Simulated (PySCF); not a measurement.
# C₂H₉GaO: NMR shifts at several levels of theory, part 2 of 2

PySCF 2.14.0. Atoms count from 0. Earlier steps stand in the parts before.

**9. Nuclear shieldings: KT3/pcSseg-2**

What the job is given:

```
{"job": {"kind": "nmr", "xc": "KT3", "basis": "pcSseg-2", "pop": false}, "charge": 0, "multiplicity": 1}
C      0.341720     2.213852    -0.482895
O      0.450371     0.847218    -0.822013
C     -0.707013     0.088467    -0.538403
Ga     2.333471    -0.100336    -0.461777
H      0.193825     2.340635     0.603638
H     -0.502838     2.670220    -1.024907
H      1.277465     2.700690    -0.783488
H     -0.926803     0.094440     0.543166
H     -1.568365     0.494782    -1.093142
H     -0.511336    -0.940107    -0.865661
H      3.232222     1.040493    -1.081446
H      2.046087    -1.410827    -1.294240
H      2.208418    -0.177419     1.115842
```

Method: GIAO KT3/pcSseg-2 NMR shielding, non-relativistic, gas phase.

The log of the run:

```text
coarse grid: 45208 points
cycle   1  E = -2091.5978905533  dE = -5.024e-01  |g| = 8.167e-01  |ddm| = 2.169e+00
cycle   2  E = -2091.3861083212  dE =  2.118e-01  |g| = 1.377e+00  |ddm| = 1.159e+00
cycle   3  E = -2091.6690562756  dE = -2.829e-01  |g| = 2.279e-01  |ddm| = 9.164e-01
cycle   4  E = -2091.6781582408  dE = -9.102e-03  |g| = 1.129e-01  |ddm| = 1.507e-01
cycle   5  E = -2091.6794970690  dE = -1.339e-03  |g| = 2.040e-02  |ddm| = 4.319e-02
cycle   6  E = -2091.6795475731  dE = -5.050e-05  |g| = 4.385e-03  |ddm| = 1.352e-02
cycle   7  E = -2091.6795519950  dE = -4.422e-06  |g| = 1.701e-03  |ddm| = 3.955e-03
final grid: 95264 points
cycle   8  E = -2091.6795130325  dE =  4.815e-07  |g| = 2.575e-03  |ddm| = 4.287e-03
cycle   9  E = -2091.6795115692  dE =  1.463e-06  |g| = 4.017e-03  |ddm| = 3.626e-03
cycle  10  E = -2091.6795142952  dE = -2.726e-06  |g| = 3.991e-04  |ddm| = 2.108e-03
cycle  11  E = -2091.6795143174  dE = -2.223e-08  |g| = 4.020e-05  |ddm| = 1.730e-04
cycle  12  E = -2091.6795143177  dE = -3.333e-10  |g| = 1.741e-05  |ddm| = 3.095e-05
converged SCF energy = -2091.6795143177

GIAO shielding tensors (ppm)
atom      isotropic    diamagn.    paramagn.     s11        s22        s33       span
  0 C      116.849     241.211    -124.361     82.755     87.612    180.181     97.426
  1 O      314.140     386.072     -71.932    284.481    318.409    339.530     55.049
  2 C      117.023     244.822    -127.800     83.492     87.422    180.154     96.662
  3 Ga    1432.178    2642.838   -1210.660   1336.962   1404.287   1555.285    218.324
  4 H       28.116      30.028      -1.912     24.696     26.260     33.393      8.697
  5 H       28.237      28.531      -0.294     24.862     25.605     34.245      9.384
  6 H       27.385      27.958      -0.572     23.091     26.221     32.843      9.752
  7 H       28.130      32.148      -4.018     24.730     26.291     33.370      8.640
  8 H       28.239      30.378      -2.139     24.835     25.628     34.254      9.420
  9 H       27.416      30.978      -3.561     23.129     26.207     32.912      9.783
 10 H       26.723      29.315      -2.593     20.342     24.264     35.562     15.221
 11 H       26.709      29.502      -2.793     20.377     24.150     35.601     15.224
 12 H       26.741      29.804      -3.063     20.825     24.421     34.978     14.153
```

It took 45 s on 1 thread of Arm Neoverse V2, shared host; peak memory 1.2 GiB.

This run: δ C0 64.4, O1 9.7, Ga3 287, H10 4.63, H4 3.43 ppm (means over like atoms).

**10. Shielding tensors: B97-D/pcSseg-2**

Same as in step 9 but for these lines:

```diff
@@ -1,2 +1,2 @@
-{"job": {"kind": "nmr", "xc": "KT3", "basis": "pcSseg-2", "pop": false}, "charge": 0, "multiplicity": 1}
+{"job": {"kind": "nmr", "xc": "B97-D", "basis": "pcSseg-2", "pop": false}, "charge": 0, "multiplicity": 1}
 C      0.341720     2.213852    -0.482895
```

With the program's defaults for keys left out, this is: GIAO B97-D/pcSseg-2 NMR shielding, non-relativistic, gas phase.

The log of the run:

```text
coarse grid: 45208 points
cycle   1  E = -2082.5310745955  dE = -5.023e-01  |g| = 1.069e+00  |ddm| = 2.223e+00
cycle   2  E = -2082.2831033878  dE =  2.480e-01  |g| = 1.750e+00  |ddm| = 1.107e+00
cycle   3  E = -2082.6170042660  dE = -3.339e-01  |g| = 2.736e-01  |ddm| = 8.724e-01
cycle   4  E = -2082.6285529993  dE = -1.155e-02  |g| = 1.475e-01  |ddm| = 1.755e-01
cycle   5  E = -2082.6311491583  dE = -2.596e-03  |g| = 1.983e-02  |ddm| = 6.037e-02
cycle   6  E = -2082.6312092034  dE = -6.005e-05  |g| = 3.862e-03  |ddm| = 1.445e-02
cycle   7  E = -2082.6312123593  dE = -3.156e-06  |g| = 1.702e-03  |ddm| = 3.621e-03
final grid: 95264 points
cycle   8  E = -2082.6311800556  dE =  6.111e-07  |g| = 2.646e-03  |ddm| = 4.456e-03
cycle   9  E = -2082.6311781656  dE =  1.890e-06  |g| = 4.040e-03  |ddm| = 3.915e-03
cycle  10  E = -2082.6311816120  dE = -3.446e-06  |g| = 4.165e-04  |ddm| = 2.347e-03
cycle  11  E = -2082.6311816355  dE = -2.346e-08  |g| = 3.379e-05  |ddm| = 1.625e-04
cycle  12  E = -2082.6311816357  dE = -2.078e-10  |g| = 1.759e-05  |ddm| = 2.734e-05
converged SCF energy = -2082.6311816357

GIAO shielding tensors (ppm)
atom      isotropic    diamagn.    paramagn.     s11        s22        s33       span
  0 C      113.160     242.451    -129.291     78.399     83.478    177.602     99.203
  1 O      316.294     388.464     -72.171    285.860    320.666    342.355     56.495
  2 C      113.343     245.563    -132.221     79.176     83.267    177.585     98.410
  3 Ga    1376.167    2640.490   -1264.323   1270.566   1345.494   1512.440    241.875
  4 H       28.081      29.923      -1.842     24.649     26.232     33.362      8.712
  5 H       28.217      28.743      -0.526     24.851     25.608     34.193      9.341
  6 H       27.374      28.365      -0.991     23.096     26.202     32.823      9.727
  7 H       28.095      32.018      -3.923     24.684     26.263     33.338      8.654
  8 H       28.219      30.611      -2.392     24.825     25.631     34.201      9.376
  9 H       27.406      30.952      -3.546     23.136     26.185     32.896      9.759
 10 H       26.515      29.069      -2.554     20.090     24.084     35.370     15.280
 11 H       26.500      29.225      -2.725     20.126     23.968     35.407     15.281
 12 H       26.525      29.520      -2.995     20.577     24.232     34.766     14.189
```

It took 43 s on 1 thread of Arm Neoverse V2, shared host; peak memory 1.2 GiB.

This run: δ C0 65.8, O1 8.9, Ga3 304, H10 4.88, H4 3.50 ppm (means over like atoms).

**11. Shielding tensors: B3LYP/pcSseg-2**

Same as in step 10 but for these lines:

```diff
@@ -1,2 +1,2 @@
-{"job": {"kind": "nmr", "xc": "B97-D", "basis": "pcSseg-2", "pop": false}, "charge": 0, "multiplicity": 1}
+{"job": {"kind": "nmr", "xc": "B3LYP", "basis": "pcSseg-2", "pop": false}, "charge": 0, "multiplicity": 1}
 C      0.341720     2.213852    -0.482895
```

With the program's defaults for keys left out, this is: GIAO B3LYP/pcSseg-2 NMR shielding, non-relativistic, gas phase.

The log of the run:

```text
coarse grid: 45208 points
cycle   1  E = -2081.7383955918  dE = -4.714e-01  |g| = 1.237e+00  |ddm| = 2.204e+00
cycle   2  E = -2081.5926920427  dE =  1.457e-01  |g| = 1.748e+00  |ddm| = 8.482e-01
cycle   3  E = -2081.8386231355  dE = -2.459e-01  |g| = 1.581e-01  |ddm| = 5.735e-01
cycle   4  E = -2081.8413799841  dE = -2.757e-03  |g| = 9.470e-02  |ddm| = 9.643e-02
cycle   5  E = -2081.8426395625  dE = -1.260e-03  |g| = 1.037e-02  |ddm| = 3.924e-02
cycle   6  E = -2081.8426557132  dE = -1.615e-05  |g| = 1.428e-03  |ddm| = 6.873e-03
cycle   7  E = -2081.8426561407  dE = -4.275e-07  |g| = 6.057e-04  |ddm| = 1.455e-03
final grid: 95264 points
cycle   8  E = -2081.8426015392  dE = -4.139e-08  |g| = 7.379e-04  |ddm| = 2.616e-03
cycle   9  E = -2081.8426014589  dE =  8.034e-08  |g| = 9.858e-04  |ddm| = 1.034e-03
cycle  10  E = -2081.8426016659  dE = -2.071e-07  |g| = 1.397e-04  |ddm| = 5.747e-04
cycle  11  E = -2081.8426016689  dE = -2.993e-09  |g| = 1.196e-05  |ddm| = 5.528e-05
cycle  12  E = -2081.8426016690  dE = -3.547e-11  |g| = 4.195e-06  |ddm| = 9.894e-06
converged SCF energy = -2081.8426016690

GIAO shielding tensors (ppm)
atom      isotropic    diamagn.    paramagn.     s11        s22        s33       span
  0 C      113.851     239.302    -125.451     78.926     84.532    178.095     99.169
  1 O      324.274     388.414     -64.140    294.914    329.165    348.744     53.830
  2 C      114.032     242.803    -128.771     79.738     84.280    178.078     98.340
  3 Ga    1401.069    2637.446   -1236.377   1300.188   1373.704   1529.314    229.126
  4 H       28.132      29.586      -1.454     24.717     26.215     33.465      8.748
  5 H       28.250      28.861      -0.611     24.843     25.627     34.280      9.437
  6 H       27.408      28.634      -1.225     23.030     26.299     32.897      9.867
  7 H       28.145      31.516      -3.371     24.750     26.243     33.441      8.690
  8 H       28.251      30.614      -2.363     24.818     25.647     34.289      9.471
  9 H       27.442      30.620      -3.178     23.073     26.285     32.969      9.895
 10 H       26.652      28.975      -2.323     20.199     24.099     35.660     15.461
 11 H       26.638      29.002      -2.364     20.234     23.980     35.699     15.465
 12 H       26.667      29.198      -2.530     20.674     24.247     35.081     14.407
```

Wall time 35 s (1 thread of Arm Neoverse V2, shared host); peak memory 1.3 GiB.

In short: δ C0 65.3, O1 1.6, Ga3 293, H10 4.74, H4 3.45 ppm (means over like atoms).

**12. Run by run: NMR shifts**

Shifts (ppm), means over like atoms, with basis size and wall time:

| run | C0 | H10 | H4 | O1 | Ga3 | functions | time |
| --- | --- | --- | --- | --- | --- | --- | --- |
| HF/pcSseg-2 | 57.7 | 4.08 | 3.31 | -33.5 | 197 | 297 | 21 s |
| LDA/pcSseg-2 | 69.4 | 5.41 | 3.55 | 8.8 | 392 | 297 | 39 s |
| PBE/pcSseg-2 | 67.1 | 5.00 | 3.48 | 10.4 | 328 | 297 | 47 s |
| BLYP/pcSseg-2 | 67.2 | 4.93 | 3.51 | 13.5 | 319 | 297 | 48 s |
| BP86/pcSseg-2 | 67.2 | 5.05 | 3.50 | 8.6 | 326 | 297 | 44 s |
| OPBE/pcSseg-2 | 64.5 | 4.74 | 3.39 | 8.2 | 291 | 297 | 45 s |
| KT2/pcSseg-2 | 66.2 | 5.01 | 3.50 | 6.8 | 326 | 297 | 46 s |
| KT3/pcSseg-2 | 64.4 | 4.63 | 3.43 | 9.7 | 287 | 297 | 45 s |
| B97-D/pcSseg-2 | 65.8 | 4.88 | 3.50 | 8.9 | 304 | 297 | 43 s |
| B3LYP/pcSseg-2 | 65.3 | 4.74 | 3.45 | 1.6 | 293 | 297 | 35 s |

**13. Outcome**

The summary covers parts 1 to 2.

```
                                                             quantity           value
13C shifts against TMS (HF/pcSseg-2, means over atoms taken as alike)        57.7 ppm
 1H shifts against TMS (HF/pcSseg-2, means over atoms taken as alike)  4.08, 3.31 ppm
                                 17O shifts against H2O (HF/pcSseg-2)       -33.5 ppm
                              71Ga shifts against GaH4- (HF/pcSseg-2)         197 ppm
                                            range of the shift of Ga3  197 to 392 ppm
```

**Reading.** Single values in the summary come from the first run of each kind that ended normally (HF/pcSseg-2), which need not be the best level. In ppm, Ga3 moves most: its shift spreads over 195 ppm, from 197 (HF/pcSseg-2) to 392 (LDA/pcSseg-2). Spin-orbit coupling is left out, which matters for shieldings and couplings at and beside the heavy atoms.
